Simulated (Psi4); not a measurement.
# PBE0/6-311+G(d,p) (density fitting with cc-pvdz-jkfit, sweep point 2) run of Si2H4OF2 (SMILES O[SiH](F)[SiH2]F)

Aim: the vertical ionisation energy of Si2H4OF2 at PBE0/6-311+G** (density fitting with cc-pvdz-jkfit, sweep point 2), from 2 runs. 

The results are computed with Psi4 1.11.

3 further runs of the same task are left out: 1 that didn't finish, 2 set aside as unsound or not needed. Runs told in other sessions of the task aren't counted.

## 1. The system as given

Si2H4OF2 has 9 atoms, charge 0, and is taken as a singlet. SMILES: `O[SiH](F)[SiH2]F`. The shape is that of a PBE0-D4/def2-TZVP optimisation. This is one conformer, not always the lowest.

Bond lengths: O1–Si2 1.634 Å, Si2–F3 1.601 Å, Si2–Si4 2.358 Å, Si4–F5 1.612 Å, O1–H6 0.959 Å, Si2–H7 1.480 Å, Si4–H8 1.485 Å, Si4–H9 1.487 Å. Some angles: O1–Si2–F3 110.8°, O1–Si2–Si4 109.5°, F3–Si2–Si4 107.8°, Si2–Si4–F5 106.0°, O1–Si2–H7 106.2°, F3–Si2–H7 107.1°, Si4–Si2–H7 115.4°, Si2–O1–H6 118.4°, Si2–Si4–H8 114.0°, Si2–Si4–H9 111.6°.

## 2. The energy at PBE0/6-311+G(d,p) (density fitting with cc-pvdz-jkfit, sweep point 2)

Input file job.inp:

```
memory 1600 mb

molecule {
  0 1
  O      0.844300     1.766700    -0.485000
  Si     0.969400     0.137800    -0.453100
  F      0.986700    -0.459700    -1.938500
  Si    -0.894000    -0.772400     0.668300
  F     -2.133900     0.202600     0.333800
  H     -0.014200     2.154900    -0.665100
  H      2.284600    -0.163900     0.153800
  H     -1.253000    -2.143900     0.226600
  H     -0.701500    -0.768300     2.142300
  units angstrom
  symmetry c1
}

set {
  basis                6-311+G**
  reference            rks
  puream               true
  scf_type             df
  dft_radial_points    99
  dft_spherical_points 590
  df_basis_scf         cc-pvdz-jkfit
}

energy("pbe0")
print_variables()
```

On the command line:

```console
$ psi4 -i job.inp -o job.out -n 1
```

job.out:

```text
[...]
  Running in c1 symmetry.
[...]
  Nuclear repulsion =  307.691362764727273
[...]
  Multiplicity = 1
[...]
  Nalpha       = 29
  Nbeta        = 29
[...]
    Number of basis functions: 150
[...]
   @DF-RKS iter   1:  -855.79144627149174   -4.66742e-01   5.98397e-03 DIIS/ADIIS
[...]
   @DF-RKS iter   9:  -856.03691375187657   -1.59258e-08   4.09399e-07 DIIS
[...]
    Orbital Energies [Eh]
    ---------------------
    Doubly Occupied:
       1A    -66.304774     2A    -66.288688     3A    -24.769119
       4A    -24.766623     5A    -19.231587     6A     -5.387812
       7A     -5.374382     8A     -3.724158     9A     -3.722030
      10A     -3.720117    11A     -3.711174    12A     -3.706959
      13A     -3.706928    14A     -1.232368    15A     -1.231633
      16A     -1.063775    17A     -0.621663    18A     -0.587155
      19A     -0.537662    20A     -0.487446    21A     -0.484386
      22A     -0.477900    23A     -0.474840    24A     -0.459896
      25A     -0.427539    26A     -0.405032    27A     -0.378752
      28A     -0.367797    29A     -0.309817
[...]
  @DF-RKS Final Energy:  -856.03691375187657
   => Energetics <=
    Nuclear Repulsion Energy =            307.6913627647272733
    One-Electron Energy =               -1800.5854234674593499
    Two-Electron Energy =                 691.7198737982764669
    DFT Exchange-Correlation Energy =     -54.8627268474209586
    Empirical Dispersion Energy =           0.0000000000000000
    VV10 Nonlocal Energy =                  0.0000000000000000
    Total Energy =                       -856.0369137518765683
[...]
 Multipole Moments:
 ------------------------------------------------------------------------------------
     Multipole            Electronic (a.u.)      Nuclear  (a.u.)        Total (a.u.)
 ------------------------------------------------------------------------------------
 L = 1.  Multiply by 2.5417464519 to convert [e a0] to [Debye]
 Dipole X            :         -1.5376136            1.4823891           -0.0552245
 Dipole Y            :          0.4863375           -0.7050850           -0.2187475
 Dipole Z            :         -3.2511620            3.7666490            0.5154869
 Magnitude           :                                                    0.5626962
[...]
```

Run time: 18 s. Hardware: 1 thread of AMD EPYC 9B14 (Zen 4), shared host; peak memory 1.1 GiB.

## 3. The doublet cation at the same level

Input file f2h4osi2.dat:

```
memory 1600 MB

molecule {
  1 2
  O      0.844300     1.766700    -0.485000
  Si     0.969400     0.137800    -0.453100
  F      0.986700    -0.459700    -1.938500
  Si    -0.894000    -0.772400     0.668300
  F     -2.133900     0.202600     0.333800
  H     -0.014200     2.154900    -0.665100
  H      2.284600    -0.163900     0.153800
  H     -1.253000    -2.143900     0.226600
  H     -0.701500    -0.768300     2.142300
  units angstrom
  symmetry c1
}

set {
  reference uks
  puream true
  scf_type df
  dft_radial_points 99
  dft_spherical_points 590
  df_basis_scf cc-pvdz-jkfit
  maxiter 100
}

e, wfn = energy("pbe0/6-311+G**", return_wfn=True)
print_variables()
```

On the command line:

```console
$ psi4 -n 1 f2h4osi2.dat f2h4osi2.out
```

f2h4osi2.out:

```text
[...]
  Running in c1 symmetry.
[...]
  Nuclear repulsion =  307.691362764727273
[...]
  Multiplicity = 2
[...]
  Nalpha       = 29
  Nbeta        = 28
[...]
    Number of basis functions: 150
[...]
   @DF-UKS iter   1:  -855.43058205561090   -1.05877e-01   5.62063e-03 DIIS/ADIIS
[...]
   @DF-UKS iter  11:  -855.64861344788062   -1.15909e-07   5.47226e-07 DIIS
[...]
   @S^2 Observed:                7.549138902E-01
[...]
    Orbital Energies [Eh]
    ---------------------
    Alpha Occupied:
       1A    -66.557626     2A    -66.541504     3A    -24.990506
       4A    -24.987860     5A    -19.469178     6A     -5.639983
       7A     -5.626069     8A     -3.977217     9A     -3.974480
      10A     -3.971732    11A     -3.964216    12A     -3.960489
      13A     -3.956137    14A     -1.448790    15A     -1.447895
      16A     -1.293836    17A     -0.860932    18A     -0.813333
      19A     -0.756367    20A     -0.712295    21A     -0.704762
      22A     -0.694633    23A     -0.687851    24A     -0.675870
      25A     -0.657191    26A     -0.633648    27A     -0.601936
      28A     -0.588204    29A     -0.569605
    Alpha Virtual:
[...]
  @DF-UKS Final Energy:  -855.64861344788062
   => Energetics <=
    Nuclear Repulsion Energy =            307.6913627647272733
    One-Electron Energy =               -1787.1723633803524081
    Two-Electron Energy =                 678.4168524352388658
    DFT Exchange-Correlation Energy =     -54.5844652674944015
    Empirical Dispersion Energy =           0.0000000000000000
    VV10 Nonlocal Energy =                  0.0000000000000000
    Total Energy =                       -855.6486134478806207
  UHF NO Occupations:
  HONO-2 :   27  A 1.9993296
  HONO-1 :   28  A 1.9989781
[...]
 Multipole Moments:
 ------------------------------------------------------------------------------------
     Multipole            Electronic (a.u.)      Nuclear  (a.u.)        Total (a.u.)
 ------------------------------------------------------------------------------------
 L = 1.  Multiply by 2.5417464519 to convert [e a0] to [Debye]
 Dipole X            :         -1.2284038            1.4823891            0.2539853
 Dipole Y            :          0.0867113           -0.7050850           -0.6183736
 Dipole Z            :         -2.5715557            3.7666490            1.1950933
 Magnitude           :                                                    1.3693584
[...]
```

It took 34 s on 1 thread of AMD EPYC 9B14 (Zen 4), shared host; peak memory 1.1 GiB.

## 4. Summary of results

At PBE0/6-311+G** (density fitting with cc-pvdz-jkfit, sweep point 2):

| quantity | value |
| --- | --- |
| singlet Si2H4OF2: total energy | -856.03691 Eh |
| singlet Si2H4OF2: dipole moment | 1.43 D |
| singlet Si2H4OF2: HOMO energy | -8.43 eV |
| singlet Si2H4OF2: LUMO energy | -1.35 eV |
| singlet Si2H4OF2: HOMO–LUMO gap | 7.08 eV |
| doublet cation: total energy | -855.64861 Eh |
| doublet cation: HOMO energy (highest over α and β) | -15.50 eV |
| doublet cation: LUMO energy (lowest over α and β) | -12.68 eV |
| doublet cation: ⟨S²⟩ | 0.755 |
| vertical ionisation energy (to the doublet cation) | 10.566 eV |

What this shows: Removing an electron at fixed nuclei costs 10.57 eV (1019 kJ/mol). The negative HOMO energy of the first species, 8.43 eV, lies 2.14 eV below that difference.
